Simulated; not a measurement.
# SrLi: one candidate structure, part 2 of 3

Where does SrLi go from the start given, FeO type (R-3m, No. 166)?

DFT PBE, scalar-relativistic, plane waves, PAW. The steps go on from the part before.

## 4. Full relaxation

input.yaml

```yaml
crystal:
  lattice:
    - [2.4255076794, 1.4003675116, 4.0647831518]
    - [-2.4255076794, 1.4003675116, 4.0647831518]
    - [0.0, -2.8007350232, 4.0647831518]
  atoms:
    - { symbol: Li, position: [0.5, 0.5, 0.5] }
    - { symbol: Sr, position: [0.0, 0.0, 0.0] }
basis:
  ecutwfc: 420
kpoints:
  mp_grid: { grid: [12, 12, 12] }
hamiltonian:
  xc: pbe
scf:
  occupations: { method: gaussian, width: 0.1 }
output:
  forces: true
  stress: true
  eigenvalues: true
relax:
  adjacent_minimum: "off"
  f_tol: 0.01
  max_steps: 80
  cell: { stress_tol: 0.05 }
```

Command:

```sh
dft run input.yaml --threads 1 --pin off --max-ram 2560MiB --backend cpu --events-out ev --progress --plain --runs-dir out
```

Standard output:

```text
Warning: RAYON_NUM_THREADS=1 ignored (pool sized by the plan → 1); use --threads N
Engine: dft, aarch64-unknown-linux-gnu
Pseudopotentials: kind: paw
Pseudopotential: Li, paw, valence charge 3, recommended cutoff 420 eV (normal), Li.paw
Pseudopotential: Sr, paw, valence charge 10, recommended cutoff 420 eV (normal), Sr.paw
Functional definition: PBE
  parameter kappa = 0.804
  parameter beta = 0.06672455060314922
  exchange = pbe_x(kappa = kappa, mu = beta*pi^2/3)
  correlation = pbe_c(beta = beta)
Crystal: 2 atoms, lattice volume = 82.839 Å³
Basis set: ecut = 420 eV, 1627 PW (Γ), exchange–correlation on 72×72×72 points (8 copies of the dense FFT grid, shifted against one another)
Bands: 11, of which v1, the nominal top of the filled ones, is band 7 counted from 1 (6 counted from 0)
Symmetry: 12 space group operations
Space group: R-3m (ITA 166), of the structure as read, at distance tolerance 4.4e-5 Å
k-points: 189 of 1728
Non-local potential: Li, projectors of the file, l = 0: 3, l = 1: 2, l = 2: 1
Non-local potential: Sr, projectors of the file, l = 0: 3, l = 1: 2, l = 2: 2
PAW form: soft (Blöchl's): semilocal exchange-correlation on the pseudo side does not see the compensation charge
PAW one-centre angular grid: Li, 110 points (default); XC on 64 Gauss nodes
PAW one-centre angular grid: Sr, 110 points (default); XC on 64 Gauss nodes
Initial density: superposition of atomic densities (neutral atoms: chi_scale 0, normalization atom), corrected by the library's trained network
Initial wavefunctions: pseudopotential atomic-orbital guess
Functional: x = pbe(κ = 0.804, μ = 0.2195149727645171), c = pbe(β = 0.06672455060314922)
SCF iter   1: F=—  HF=-3748.492269 eV  |F-HF|=—  |Δ(HF+E_count)|=         —  Δρ=8.66e-4  dr2=6.83e-4  ethr=1.77e-3  ⟨swp⟩=7.1  Hψ=17010  notcnv=0
preconditioner: auto → Kerker (q_TF=auto, 2.004 Å⁻¹)  [metal: Δε(μ)=0.003 eV  Ē_g=3.152 eV  σ=0.100 eV  W_gap=0.02  n_scr=14 (ndim 8)  ℏωp=7.1 eV  f_vac=0.000  D(μ)=2.04/eV (n_scr^D=14)]
SCF iter   2: F=—  HF=-3748.492790 eV  |F-HF|=—  |Δ(HF+E_count)|=   5.21e-4  Δρ=5.58e-4  dr2=3.09e-4  ethr=5.26e-6  ⟨swp⟩=3.0  Hψ=5410  notcnv=0
SCF iter   3: F=—  HF=-3748.492942 eV  |F-HF|=—  |Δ(HF+E_count)|=   1.52e-4  Δρ=1.79e-4  dr2=3.10e-5  ethr=2.37e-6  ⟨swp⟩=2.6  Hψ=2885  notcnv=0
SCF iter   4: F=—  HF=-3748.492938 eV  |F-HF|=—  |Δ(HF+E_count)|=   3.53e-6  Δρ=1.05e-4  dr2=9.93e-6  ethr=2.38e-7  ⟨swp⟩=1.0  Hψ=2026  notcnv=0
SCF iter   5: F=—  HF=-3748.492936 eV  |F-HF|=—  |Δ(HF+E_count)|=   2.38e-6  Δρ=2.07e-5  dr2=4.48e-7  ethr=7.64e-8  ⟨swp⟩=2.5  Hψ=2903  notcnv=0
SCF iter   6: F=-3748.492936 eV  HF=-3748.492936 eV  |F-HF|=1.54e-9  |Δ(HF+E_count)|=   7.20e-8  Δρ=4.26e-6  dr2=1.22e-8  ethr=7.69e-10  ⟨swp⟩=7.7  Hψ=11702  notcnv=0
SCF 1 converged in 6 iterations: F = -3748.492936 eV  dr2 = 1.22e-8
relax step   1: F+E_penalty+E_count = -3748.49293572 eV  Δ(F+E_penalty+E_count) = +0.000e0 eV  max|allowed force component| = 2.892e-30 eV/Å  Δτ_max = 0.0000 Å  P = +0.104 GPa  Ω = 82.839 Å³  (6 SCF iters, dr2 threshold 1.00e-7 eV, accepted)
Crystal: 2 atoms, lattice volume = 83.297 Å³
Basis set: ecut = 420 eV, 1639 PW (Γ), exchange–correlation on 72×72×72 points (8 copies of the dense FFT grid, shifted against one another)
Initial density: handed on by an earlier stage of this run
Initial wavefunctions: those handed on with the density
iter 1 solved again at ethr=2.37e-7 eV; its pass at ethr=3.10e-3 eV (dr2=3.09e-5 eV) is discarded
SCF iter   1: F=—  HF=-3748.493255 eV  |F-HF|=—  |Δ(HF+E_count)|=         —  Δρ=3.86e-5  dr2=1.31e-6  ethr=2.37e-7  ⟨swp⟩=3.0  Hψ=17702  notcnv=0
preconditioner: auto → Kerker (q_TF=auto, 2.002 Å⁻¹)  [metal: Δε(μ)=0.008 eV  Ē_g=3.146 eV  σ=0.100 eV  W_gap=0.05  n_scr=14 (ndim 8)  ℏωp=7.0 eV  f_vac=0.000  D(μ)=2.04/eV (n_scr^D=14)]
SCF iter   2: F=—  HF=-3748.493255 eV  |F-HF|=—  |Δ(HF+E_count)|=   4.21e-7  Δρ=2.35e-5  dr2=6.44e-7  ethr=1.01e-8  ⟨swp⟩=1.0  Hψ=2094  notcnv=0
SCF iter   3: F=-3748.493255 eV  HF=-3748.493255 eV  |F-HF|=9.29e-9  |Δ(HF+E_count)|=   1.78e-7  Δρ=3.38e-6  dr2=2.92e-8  ethr=6.31e-10  ⟨swp⟩=5.6  Hψ=11221  notcnv=0
SCF 2 converged in 3 iterations: F = -3748.493255 eV  dr2 = 2.92e-8
relax step   2: F+E_penalty+E_count = -3748.49325472 eV  Δ(F+E_penalty+E_count) = -3.190e-4 eV  max|allowed force component| = 2.630e-31 eV/Å  Δτ_max = 0.0000 Å  P = +0.037 GPa  Ω = 83.297 Å³  energy of the carried Pulay correction = -4.649e-6 eV  (3 SCF iters, dr2 threshold 8.20e-8 eV, accepted)
Crystal: 2 atoms, lattice volume = 83.936 Å³
Basis set: ecut = 420 eV, 1651 PW (Γ), exchange–correlation on 72×72×72 points (8 copies of the dense FFT grid, shifted against one another)
iter 1 solved again at ethr=2.34e-6 eV; its pass at ethr=3.10e-3 eV (dr2=3.05e-4 eV) is discarded
SCF iter   1: F=—  HF=-3748.493683 eV  |F-HF|=—  |Δ(HF+E_count)|=         —  Δρ=8.64e-5  dr2=1.06e-5  ethr=2.34e-6  ⟨swp⟩=3.1  Hψ=17814  notcnv=0
preconditioner: auto → Kerker (q_TF=auto, 1.999 Å⁻¹)  [metal: Δε(μ)=0.002 eV  Ē_g=3.130 eV  σ=0.100 eV  W_gap=0.01  n_scr=14 (ndim 8)  ℏωp=7.0 eV  f_vac=0.000  D(μ)=2.05/eV (n_scr^D=14)]
SCF iter   2: F=—  HF=-3748.493683 eV  |F-HF|=—  |Δ(HF+E_count)|=   2.15e-7  Δρ=6.01e-5  dr2=5.79e-6  ethr=8.12e-8  ⟨swp⟩=1.2  Hψ=2138  notcnv=0
SCF iter   3: F=—  HF=-3748.493684 eV  |F-HF|=—  |Δ(HF+E_count)|=   1.34e-6  Δρ=1.24e-5  dr2=3.44e-7  ethr=4.45e-8  ⟨swp⟩=2.0  Hψ=2355  notcnv=0
SCF iter   4: F=-3748.493684 eV  HF=-3748.493684 eV  |F-HF|=7.28e-10  |Δ(HF+E_count)|=   5.38e-8  Δρ=2.26e-6  dr2=5.92e-9  ethr=2.80e-10  ⟨swp⟩=4.4  Hψ=9861  notcnv=0
SCF 3 converged in 4 iterations: F = -3748.493684 eV  dr2 = 5.92e-9
relax step   3: F+E_penalty+E_count = -3748.49368408 eV  Δ(F+E_penalty+E_count) = -4.294e-4 eV  max|allowed force component| = 2.143e-29 eV/Å  Δτ_max = 0.0000 Å  P = -0.054 GPa  Ω = 83.936 Å³  energy of the carried Pulay correction = -1.097e-5 eV  (4 SCF iters, dr2 threshold 3.64e-8 eV, accepted)
[... from here on, the SCF cycles and remarks between the steps are left out ...]
relax step   4: F+E_penalty+E_count = -3748.49495204 eV  Δ(F+E_penalty+E_count) = -1.268e-3 eV  max|allowed force component| = 2.051e-29 eV/Å  Δτ_max = 0.0000 Å  P = -0.209 GPa  Ω = 85.055 Å³  energy of the carried Pulay correction = -2.165e-5 eV  (5 SCF iters, dr2 threshold 2.85e-8 eV, accepted)
relax step   5: F+E_penalty+E_count = -3748.49712956 eV  Δ(F+E_penalty+E_count) = -2.178e-3 eV  max|allowed force component| = 8.546e-30 eV/Å  Δτ_max = 0.0000 Å  P = -0.291 GPa  Ω = 85.662 Å³  energy of the carried Pulay correction = -2.711e-5 eV  (4 SCF iters, dr2 threshold 2.00e-7 eV, accepted)
relax step   6: F+E_penalty+E_count = -3748.50095251 eV  Δ(F+E_penalty+E_count) = -3.823e-3 eV  max|allowed force component| = 1.578e-30 eV/Å  Δτ_max = 0.0000 Å  P = -0.385 GPa  Ω = 86.372 Å³  energy of the carried Pulay correction = -3.331e-5 eV  (4 SCF iters, dr2 threshold 2.00e-7 eV, accepted)
relax step   7: F+E_penalty+E_count = -3748.50730802 eV  Δ(F+E_penalty+E_count) = -6.356e-3 eV  max|allowed force component| = 2.104e-30 eV/Å  Δτ_max = 0.0000 Å  P = -0.467 GPa  Ω = 86.993 Å³  energy of the carried Pulay correction = -3.842e-5 eV  (5 SCF iters, dr2 threshold 2.00e-7 eV, accepted)
relax step   8: F+E_penalty+E_count = -3748.51900575 eV  Δ(F+E_penalty+E_count) = -1.170e-2 eV  max|allowed force component| = 2.630e-31 eV/Å  Δτ_max = 0.0000 Å  P = -0.572 GPa  Ω = 87.806 Å³  energy of the carried Pulay correction = -4.488e-5 eV  (5 SCF iters, dr2 threshold 2.00e-7 eV, accepted)
relax step   9: F+E_penalty+E_count = -3748.53418007 eV  Δ(F+E_penalty+E_count) = -1.517e-2 eV  max|allowed force component| = 3.155e-30 eV/Å  Δτ_max = 0.0000 Å  P = -0.613 GPa  Ω = 87.988 Å³  energy of the carried Pulay correction = -4.509e-5 eV  (5 SCF iters, dr2 threshold 2.00e-7 eV, accepted)
relax step  10: F+E_penalty+E_count = -3748.55876809 eV  Δ(F+E_penalty+E_count) = -2.459e-2 eV  max|allowed force component| = 7.889e-31 eV/Å  Δτ_max = 0.0000 Å  P = -0.347 GPa  Ω = 85.174 Å³  energy of the carried Pulay correction = -1.547e-5 eV  (5 SCF iters, dr2 threshold 2.00e-7 eV, accepted)
relax step  11: F+E_penalty+E_count = -3748.57640976 eV  Δ(F+E_penalty+E_count) = -1.764e-2 eV  max|allowed force component| = 8.677e-30 eV/Å  Δτ_max = 0.0000 Å  P = -0.029 GPa  Ω = 81.623 Å³  energy of the carried Pulay correction = +2.282e-5 eV  (5 SCF iters, dr2 threshold 2.00e-7 eV, accepted)
relax step  12: F+E_penalty+E_count = -3748.57935046 eV  Δ(F+E_penalty+E_count) = -2.941e-3 eV  max|allowed force component| = 1.052e-30 eV/Å  Δτ_max = 0.0000 Å  P = -0.004 GPa  Ω = 80.004 Å³  energy of the carried Pulay correction = +4.170e-5 eV  (5 SCF iters, dr2 threshold 1.51e-7 eV, accepted)
relax step  13: F+E_penalty+E_count = -3748.57999875 eV  Δ(F+E_penalty+E_count) = -6.483e-4 eV  max|allowed force component| = 2.630e-31 eV/Å  Δτ_max = 0.0000 Å  P = +0.024 GPa  Ω = 80.315 Å³  energy of the carried Pulay correction = +3.775e-5 eV  (5 SCF iters, dr2 threshold 6.16e-8 eV, accepted)
relax step  14: F+E_penalty+E_count = -3748.57998374 eV  Δ(F+E_penalty+E_count) = +1.501e-5 eV  max|allowed force component| = 2.524e-29 eV/Å  Δτ_max = 0.0000 Å  P = -0.046 GPa  Ω = 80.758 Å³  energy of the carried Pulay correction = +3.318e-5 eV  (5 SCF iters, dr2 threshold 8.67e-9 eV, rejected (line search))
relax step  15: F+E_penalty+E_count = -3748.58003259 eV  Δ(F+E_penalty+E_count) = -3.384e-5 eV  max|allowed force component| = 1.578e-30 eV/Å  Δτ_max = 0.0000 Å  P = +0.006 GPa  Ω = 80.389 Å³  energy of the carried Pulay correction = +3.705e-5 eV  (6 SCF iters, accepted)
relax step  16: F+E_penalty+E_count = -3748.59128931 eV  Δ(F+E_penalty+E_count) = -1.126e-2 eV  max|allowed force component| = 5.259e-31 eV/Å  Δτ_max = 0.0000 Å  P = +0.174 GPa  Ω = 80.389 Å³  stress off target by 4.99e-1 GPa  SCF on the basis re-selected at this cell (its energy is not comparable with the rows above)  (7 SCF iters)
relax step  17: F+E_penalty+E_count = -3748.59481316 eV  Δ(F+E_penalty+E_count) = -3.524e-3 eV  max|allowed force component| = 6.179e-30 eV/Å  Δτ_max = 0.0000 Å  P = +0.092 GPa  Ω = 80.857 Å³  energy of the carried Pulay correction = -3.940e-6 eV  (5 SCF iters, dr2 threshold 2.00e-7 eV, accepted)
relax step  18: F+E_penalty+E_count = -3748.59700193 eV  Δ(F+E_penalty+E_count) = -2.189e-3 eV  max|allowed force component| = 1.643e-29 eV/Å  Δτ_max = 0.0000 Å  P = +0.053 GPa  Ω = 81.194 Å³  energy of the carried Pulay correction = -5.517e-6 eV  (5 SCF iters, dr2 threshold 2.00e-7 eV, accepted)
relax step  19: F+E_penalty+E_count = -3748.59706314 eV  Δ(F+E_penalty+E_count) = -6.121e-5 eV  max|allowed force component| = 6.574e-32 eV/Å  Δτ_max = 0.0000 Å  P = -0.005 GPa  Ω = 81.648 Å³  energy of the carried Pulay correction = -1.070e-5 eV  (4 SCF iters, dr2 threshold 7.89e-9 eV, accepted)
Basis set: ecut = 420 eV, 1585 PW (Γ), exchange–correlation on 90×90×90 points (8 copies of the dense FFT grid, shifted against one another)
iter 1 solved again at ethr=2.11e-6 eV; its pass at ethr=3.10e-3 eV (dr2=2.74e-4 eV) is discarded
SCF iter   1: F=—  HF=-3748.597036 eV  |F-HF|=—  |Δ(HF+E_count)|=         —  Δρ=7.11e-5  dr2=1.16e-7  ethr=2.11e-6  ⟨swp⟩=3.5  Hψ=22995  notcnv=0
eigensolver tolerance schedule: the retry pair's looser diagonalisation over-reported the residual by 2364.13 of it (diagonalisation noise at an unbounded share of the residual, at the tolerance the schedule requests for it); recorded, not acted on — ethr = c·dr2/N_el stays at c = 1.0e-1
preconditioner: auto → Kerker (q_TF=auto, 2.009 Å⁻¹)  [metal: Δε(μ)=0.007 eV  Ē_g=3.122 eV  σ=0.100 eV  W_gap=0.04  n_scr=14 (ndim 8)  ℏωp=7.1 eV  f_vac=0.000  D(μ)=2.04/eV (n_scr^D=14)]
SCF iter   2: F=—  HF=-3748.597071 eV  |F-HF|=—  |Δ(HF+E_count)|=   3.51e-5  Δρ=3.58e-5  dr2=2.77e-8  ethr=8.91e-10  ⟨swp⟩=2.8  Hψ=3951  notcnv=0
SCF iter   3: F=—  HF=-3748.597078 eV  |F-HF|=—  |Δ(HF+E_count)|=   7.29e-6  Δρ=2.24e-6  dr2=7.77e-10  ethr=2.13e-10  ⟨swp⟩=2.0  Hψ=3384  notcnv=0
SCF iter   4: F=—  HF=-3748.597078 eV  |F-HF|=—  |Δ(HF+E_count)|=   2.49e-8  Δρ=4.81e-7  dr2=2.97e-10  ethr=5.98e-12  ⟨swp⟩=2.0  Hψ=3321  notcnv=0
SCF iter   5: F=-3748.597078 eV  HF=-3748.597078 eV  |F-HF|=9.09e-13  |Δ(HF+E_count)|=  1.65e-10  Δρ=1.47e-7  dr2=1.86e-11  ethr=1.00e-12  ⟨swp⟩=5.7  Hψ=11635  notcnv=0
SCF 20 converged in 5 iterations: F = -3748.597078 eV  dr2 = 1.86e-11
relax step  20: F+E_penalty+E_count = -3748.59707789 eV  Δ(F+E_penalty+E_count) = -1.475e-5 eV  max|allowed force component| = 4.207e-30 eV/Å  Δτ_max = 0.0000 Å  P = -0.005 GPa  Ω = 81.648 Å³  stress off target by 9.34e-3 GPa  SCF on the basis re-selected at this cell (its energy is not comparable with the rows above)  (5 SCF iters)
basis re-selected at this cell: Δ(F+E_penalty+E_count) = -1.475e-5 eV, ΔP = +0.000 GPa vs the last step (what re-selecting the basis moved, of the pressure what is left beyond the Pulay correction that the steps carried, after the strain that the cell walked since its last selection, with what the two solves' SCF thresholds leave and, on support functions, any second-order correction that the steps lacked; it is no measure of the basis error at this ecutwfc). The dense FFT grid was sized anew with the basis: this SCF ran on 45×45×45 points, the steps before it on 40×40×40, so part of this shift can come from that change (see relax.cell in the input reference). This SCF's stress stands 9.34e-3 GPa from its target on what of the cell is left free (relax.cell.stress_tol is 5.00e-2 GPa) and its largest allowed force component is 4.21e-30 eV/Å (relax.f_tol is 1.00e-2 eV/Å): within both
SCF converged after 5 iterations
Free energy (F): -3748.597078 eV
Harris-Foulkes:  -3748.597078 eV  (|F-HF|=9.09e-13)
Internal energy: -3748.586889 eV  (E = F + TS)
E sigma→0 (E₀):  -3748.591983 eV
Entropy (-TS):   -0.010189 eV (-5.095 meV/atom)
Fermi energy:    3.496312 eV
--- Per-component energies (eV) ---
  E_band       = -236.684766
  E_kinetic    = 262.470335
  E_local      = -965.911124  (includes V_loc(G=0)·N_el)
  E_nonlocal   = 169.560108
  E_hartree    = 261.198527
  E_xc         = -181.034461
  E_vxc        = -171.876084  (∫ρ·V_xc dr)
  E_paw        = -2715.704899  (= ΣΔE_a)
  E_vpaw       = -53.325030  (= ΣTr[D̂ρ^β])
  E_aug_tail   = 0.000012  (compensation charges beyond the density's cutoff)
  E_ewald      = -579.165387
  E_smearing   = -0.010189  (= −TS)
  E_closure    = -0.000000  (closes the sum)
  Σ components = -3748.597078   (vs F -3748.597078, Δ=0.00e0)
--- Forces (eV/Å), atoms counted from 1 ---
  atom   1  Li    -0.00000000     0.00000000     0.00000000
  atom   2  Sr    -0.00000000     0.00000000     0.00000000
  max |Σ_I F_I| component: 8.41e-30 eV/Å
--- Stress (GPa, compression-positive) ---
       -0.009342      -0.000000      -0.000000
       -0.000000      -0.009342       0.000000
       -0.000000       0.000000       0.003385
  P = ⅓ Tr σ = -0.0051 GPa (-0.051 kbar)
--- Band table (eV; the first three rows and the last of 189) ---
  k-point 0: bands = ["-43.7201", "-33.0165", "-15.0093", "-14.8946", "-14.8946", "-0.0235", "3.5120", "4.2107", "6.0867", "6.0867", "7.6440"]
  k-point 1: bands = ["-43.7200", "-33.0152", "-15.0068", "-14.9122", "-14.8987", "0.0822", "3.5645", "4.2238", "5.8853", "6.1978", "7.5203"]
  k-point 2: bands = ["-43.7200", "-33.0117", "-15.0001", "-14.9598", "-14.9097", "0.3890", "3.6597", "4.3215", "5.4219", "6.5256", "7.2294"]
  k-point 188: bands = ["-43.7201", "-33.0165", "-15.0123", "-14.8947", "-14.8947", "0.7033", "1.6741", "5.4700", "6.0094", "6.0094", "7.6769"]
--- Relaxed structure (18 steps of the walk, 17 accepted, 2 SCFs on fresh bases) ---
  F+E_penalty+E_count = -3748.59707789 eV   max|allowed force component| = 4.207e-30 eV/Å   (the final SCF, on the basis selected at the relaxed cell)
  cell:  # Å, volume = 81.6478 Å³
    - [2.025630018755534, 1.1694980366070944, 5.744256188172667]
    - [-2.025630018755534, 1.1694980366070944, 5.744256188172667]
    - [1.4186581373875067e-33, -2.338996073214189, 5.744256188172667]
  atoms:
    - { symbol: Li, position: [0.5, 0.5, 0.5] }
    - { symbol: Sr, position: [-1.8531738630550419e-35, -2.0554296546625817e-35, -1.8480762893447646e-36] }
```

It took 3.7 min on 1 thread of Arm Neoverse V1, shared host; peak memory 0.51 GiB.

Relaxation path:

| step | energy from step 1 (eV/cell) | largest force component (eV/Å) | pressure (GPa) | volume (Å³) |
| --- | --- | --- | --- | --- |
| 1 | 0.0000 | 0.0000 | 0.10 | 82.84 |
| 2 | -0.0003 | 0.0000 | 0.04 | 83.30 |
| 3 | -0.0007 | 0.0000 | -0.05 | 83.94 |
| 4 | -0.0020 | 0.0000 | -0.21 | 85.05 |
| 5 | -0.0042 | 0.0000 | -0.29 | 85.66 |
| 6 | -0.0080 | 0.0000 | -0.39 | 86.37 |
| 7 | -0.0144 | 0.0000 | -0.47 | 86.99 |
| 8 | -0.0261 | 0.0000 | -0.57 | 87.81 |
| 9 | -0.0412 | 0.0000 | -0.61 | 87.99 |
| 10 | -0.0658 | 0.0000 | -0.35 | 85.17 |
| 11 | -0.0835 | 0.0000 | -0.03 | 81.62 |
| 12 | -0.0864 | 0.0000 | 0.00 | 80.00 |
| 13 | -0.0871 | 0.0000 | 0.02 | 80.32 |
| 14 | -0.0870 | 0.0000 | -0.05 | 80.76 |
| 15 | -0.0871 | 0.0000 | 0.01 | 80.39 |
| 16 | -0.0984 | 0.0000 | 0.17 | 80.39 |
| 17 | -0.1019 | 0.0000 | 0.09 | 80.86 |
| 18 | -0.1041 | 0.0000 | 0.05 | 81.19 |
| 19 | -0.1041 | 0.0000 | -0.01 | 81.65 |
| 20 | -0.1041 | 0.0000 | -0.01 | 81.65 |

Step 1 is the start. Steps 16, 20 each repeat the geometry before them on a plane-wave basis chosen anew, so the energy can jump there without any move. Step 14 was tried and not accepted.

Lengths and angles in the start's conventional setting:

|  | before | after | change |
| --- | --- | --- | --- |
| a (Å) | 4.851 | 4.051 | -16.5 % |
| b (Å) | 4.851 | 4.051 | -16.5 % |
| c (Å) | 12.194 | 17.233 | +41.3 % |
| volume (Å³/atom) | 41.42 | 40.82 | -1.4 % |
| shortest distance (Å) | 3.460 | 3.704 | +7.0 % |
| space group (0.01 Å) | R-3m | R-3m | same |

Forces and stress were held to the start's 12 operations: a distortion of lower symmetry was not tested.

(Part 2 of 3 ends here.)
